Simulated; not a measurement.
This script for a test of scalar relativity of GeN (charge +1) with the program through its Python package holds a mistake.

Input file `gen.xyz`:
```text
2

Ge    0.00000    0.00000    0.00000
N     0.00000    0.00000    4.91500
```

`run_x2c.py`
```python
"""GeN(+) with and without the spin-free two-component Hamiltonian."""

import dft as az
import numpy as np

geometry = az.Crystal.molecule_from_extxyz("gen.xyz")

calc = (
    geometry.calculation()
    .functional("hf")
    .charge(1)
    .spin("collinear", total=2)
    .forces()
)
# a set contracted for a scalar-relativistic Hamiltonian goes with the relativistic run
sets = {"none": "cc-pVTZ", "scalar": "cc-pVTZ-DK"}
found = {kind: calc.basis(gaussian=basis).pseudopotentials(relativity=kind).run(threads=1, backend="cpu").report for kind, basis in sets.items()}
for kind, each in found.items():
    dipole = 4.803205 * np.linalg.norm(each["charge_distribution"]["dipole_moment_e_ang"])
    print(f"{kind:7s} E = {each['free_energy_ev']:.4f} eV  dipole {dipole:.3f} D  largest force component {np.abs(each['forces_ev_ang']).max():.4f} eV/A")
print(f"relativity lowers the total energy by {found['none']['free_energy_ev'] - found['scalar']['free_energy_ev']:.3f} eV")
```

Running `python run_x2c.py` prints:
```text
none    E = -57946.3478 eV  dipole 4.052 D  largest force component 0.0147 eV/A
scalar  E = -58537.7603 eV  dipole 4.053 D  largest force component 0.0147 eV/A
relativity lowers the total energy by 591.412 eV
```

The script ran to its end, but the result can't be trusted. Why?

The fault: one atom is pulled far from the rest. The change:

```diff
--- gen.xyz
+++ gen.xyz
@@ -4 +4 @@
-N     0.00000    0.00000    4.91500
+N     0.00000    0.00000    1.91500
```

After the fix:

```console
$ python run_x2c.py
none    E = -57946.6467 eV  dipole 2.144 D  largest force component 0.5981 eV/A
scalar  E = -58538.0250 eV  dipole 2.203 D  largest force component 0.5970 eV/A
relativity lowers the total energy by 591.378 eV
```

Notes:
- Total energies depend on the basis set; only differences at equal settings carry meaning.
- The geometry is a force-field or estimated start, not a minimum of this method. The basis set changes with the Hamiltonian (a set recontracted for scalar relativity), and most of the change in the total lies in the cores.
- The run takes the species as open-shell (spin multiplicity 3), which needn't be its ground state.
- An ion's dipole depends on the origin; the program takes it about the centre of nuclear charge.
- The spin state was assumed, and another may lie lower.
- Wall time of the script: 12 s on 1 thread of Arm Neoverse V1, on a shared host, peak memory 0.21 GiB.
